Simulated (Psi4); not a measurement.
**AgH (SMILES [AgH]): PBE/def2-TZVPP (core potential)**

What is the vertical ionisation energy of AgH at PBE/def2-TZVPP (core potential)? 

The results are computed with Psi4 1.11.

2 further runs of the same task are left out: 2 set aside as unsound or not needed.

## (1) The structure to begin with

AgH has 2 atoms, charge 0, and is taken as a singlet. SMILES: `[AgH]`. The bond length is the measured one.

Bond lengths: Ag1–H2 1.618 Å.

## (2) Energy and gradient at PBE/def2-TZVPP (core potential)

agh.inp reads:

```
memory 1.6 GB

molecule molecule1 {
  Ag     0.000000     0.000000     0.000000
  H      0.000000     0.000000     1.618100
  symmetry c1
  no_reorient
  no_com
}

set {
  puream               true
  e_convergence        1e-09
  d_convergence        1e-08
  scf_type             pk
  dft_radial_points    99
  dft_spherical_points 590
}

e_tot, wfn = gradient('pbe/def2-TZVPP', return_wfn=True)
oeprop(wfn, 'LOWDIN_CHARGES', 'QUADRUPOLE', 'MAYER_INDICES')
```

On the command line:

```
psi4 -i agh.inp -o agh.out -n 1
```

agh.out, shortened:

```text
[...]
    !!!  WARNING: ECP capability is in beta. Please check occupations closely.  !!!
[...]
  Running in c1 symmetry.
[...]
  Nuclear repulsion =    6.213687042043137
[...]
  Multiplicity = 1
[...]
  Nalpha       = 10
  Nbeta        = 10
[...]
    Number of basis functions: 70
[...]
   @RKS iter   1:  -147.51167143331716   -2.10036e-01   4.65118e-03 DIIS/ADIIS
[...]
   @RKS iter  11:  -147.57297584132880   -3.43903e-12   1.25004e-09 DIIS
[...]
    Orbital Energies [Eh]
    ---------------------
    Doubly Occupied:
       1A     -3.580441     2A     -2.216648     3A     -2.206810
       4A     -2.206810     5A     -0.343016     6A     -0.287608
       7A     -0.287608     8A     -0.278169     9A     -0.278169
      10A     -0.215948
[...]
  @RKS Final Energy:  -147.57297584132880
   => Energetics <=
    Nuclear Repulsion Energy =              6.2136870420431372
    One-Electron Energy =                -273.6777035667899440
    Two-Electron Energy =                 134.3374802983956329
    DFT Exchange-Correlation Energy =     -14.4464396149776313
    Empirical Dispersion Energy =           0.0000000000000000
    VV10 Nonlocal Energy =                  0.0000000000000000
    Total Energy =                       -147.5729758413287982
[...]
  -Total Gradient:
     Atom            X                  Y                   Z
    ------   -----------------  -----------------  -----------------
       1        0.000000000026     0.000000000006    -0.002724292586
       2       -0.000000000026    -0.000000000006     0.002724504716
[...]
 Multipole Moments:
 ------------------------------------------------------------------------------------
     Multipole            Electronic (a.u.)      Nuclear  (a.u.)        Total (a.u.)
 ------------------------------------------------------------------------------------
 L = 1.  Multiply by 2.5417464519 to convert [e a0] to [Debye]
 Dipole X            :          0.0000000            0.0000000            0.0000000
 Dipole Y            :          0.0000000            0.0000000            0.0000000
 Dipole Z            :         -3.9908206            3.0577658           -0.9330547
 Magnitude           :                                                    0.9330547
 L = 2.  Multiply by 1.3450342976 to convert [e a0^2] to [Debye ang]
 Quadrupole XX       :        -15.8675590            0.0000000          -15.8675590
 Quadrupole XY       :          0.0000000            0.0000000            0.0000000
[...]
```

Wall time 7.8 s (1 thread of Intel Xeon 6975P-C (Granite Rapids), shared host); peak memory 0.57 GiB.

## (3) The doublet cation, same level

run.py reads:

```python
import psi4

psi4.set_memory('1600 MB')
psi4.set_num_threads(1)
psi4.core.set_output_file('run.log', False)

m = psi4.geometry("""
1 2
Ag
H 1 1.6181
symmetry c1
no_reorient
no_com
""")

options = {'basis': 'def2-TZVPP', 'reference': 'uks', 'puream': True, 'e_convergence': 1e-09, 'd_convergence': 1e-08, 'scf_type': 'pk', 'dft_radial_points': 99, 'dft_spherical_points': 590, 'maxiter': 100}
psi4.set_options(options)

energy_value, wavefunction = psi4.gradient('pbe', molecule=m, return_wfn=True)
psi4.oeprop(wavefunction, 'MAYER_INDICES', 'DIPOLE', 'QUADRUPOLE')
print('gradient / Eh bohr^-1')
print(energy_value.np.round(6))
print(f'energy = {wavefunction.energy():.10f} Eh')
```

On the command line:

```
python run.py
```

run.log, shortened:

```text
[...]
    !!!  WARNING: ECP capability is in beta. Please check occupations closely.  !!!
[...]
  Running in c1 symmetry.
[...]
  Nuclear repulsion =    6.213687042043137
[...]
  Multiplicity = 2
[...]
  Nalpha       = 10
  Nbeta        = 9
[...]
    Number of basis functions: 70
[...]
   @UKS iter   1:  -147.08416450175952    2.11201e-01   7.76265e-03 ADIIS/DIIS
[...]
   @UKS iter  11:  -147.22335981428907   -2.52953e-12   4.02165e-09 DIIS
[...]
   @S^2 Observed:                7.553207454E-01
[...]
  @UKS Final Energy:  -147.22335981428907
   => Energetics <=
    Nuclear Repulsion Energy =              6.2136870420431372
    One-Electron Energy =                -267.2500368511446140
    Two-Electron Energy =                 128.0270231121711788
    DFT Exchange-Correlation Energy =     -14.2140331173587757
    Empirical Dispersion Energy =           0.0000000000000000
    VV10 Nonlocal Energy =                  0.0000000000000000
    Total Energy =                       -147.2233598142890685
[...]
  -Total Gradient:
     Atom            X                  Y                   Z
    ------   -----------------  -----------------  -----------------
       1        0.000000000116    -0.000000000201     0.003301409834
       2       -0.000000000116     0.000000000201    -0.003301265086
[...]
 Multipole Moments:
 ------------------------------------------------------------------------------------
     Multipole            Electronic (a.u.)      Nuclear  (a.u.)        Total (a.u.)
 ------------------------------------------------------------------------------------
 L = 1.  Multiply by 2.5417464519 to convert [e a0] to [Debye]
 Dipole X            :         -0.0000001            0.0000000           -0.0000001
 Dipole Y            :          0.0000001            0.0000000            0.0000001
 Dipole Z            :         -2.5243945            2.4866214           -0.0377731
 Magnitude           :                                                    0.0377731
 L = 2.  Multiply by 1.3450342976 to convert [e a0^2] to [Debye ang]
 Quadrupole XX       :        -12.2626286            0.0000000          -12.2626286
 Quadrupole XY       :          0.0000000            0.0000000            0.0000000
[...]
```

Standard output:

```text
gradient / Eh bohr^-1
[[ 0.       -0.        0.003301]
 [-0.        0.       -0.003301]]
energy = -147.2233598143 Eh
```

It took 7.8 s on 1 thread of Intel Xeon 6975P-C (Granite Rapids), shared host; peak memory 0.53 GiB.

## (4) Outcome

Level: PBE/def2-TZVPP (core potential).

```
                                          quantity          value
                         singlet AgH: total energy  -147.57298 Eh
                        singlet AgH: dipole moment         2.37 D
                          singlet AgH: HOMO energy       -5.88 eV
                          singlet AgH: LUMO energy       -2.90 eV
                        singlet AgH: HOMO–LUMO gap        2.98 eV
             singlet AgH: largest force on an atom     0.140 eV/Å
                      doublet cation: total energy  -147.22336 Eh
doublet cation: HOMO energy (highest over α and β)      -14.42 eV
 doublet cation: LUMO energy (lowest over α and β)      -13.18 eV
                              doublet cation: ⟨S²⟩          0.755
          doublet cation: largest force on an atom     0.170 eV/Å
vertical ionisation energy (to the doublet cation)       9.514 eV
```

The vertical ionisation energy comes to 9.51 eV (918 kJ/mol). The negative HOMO energy of the first species, 5.88 eV, lies 3.64 eV below that difference.
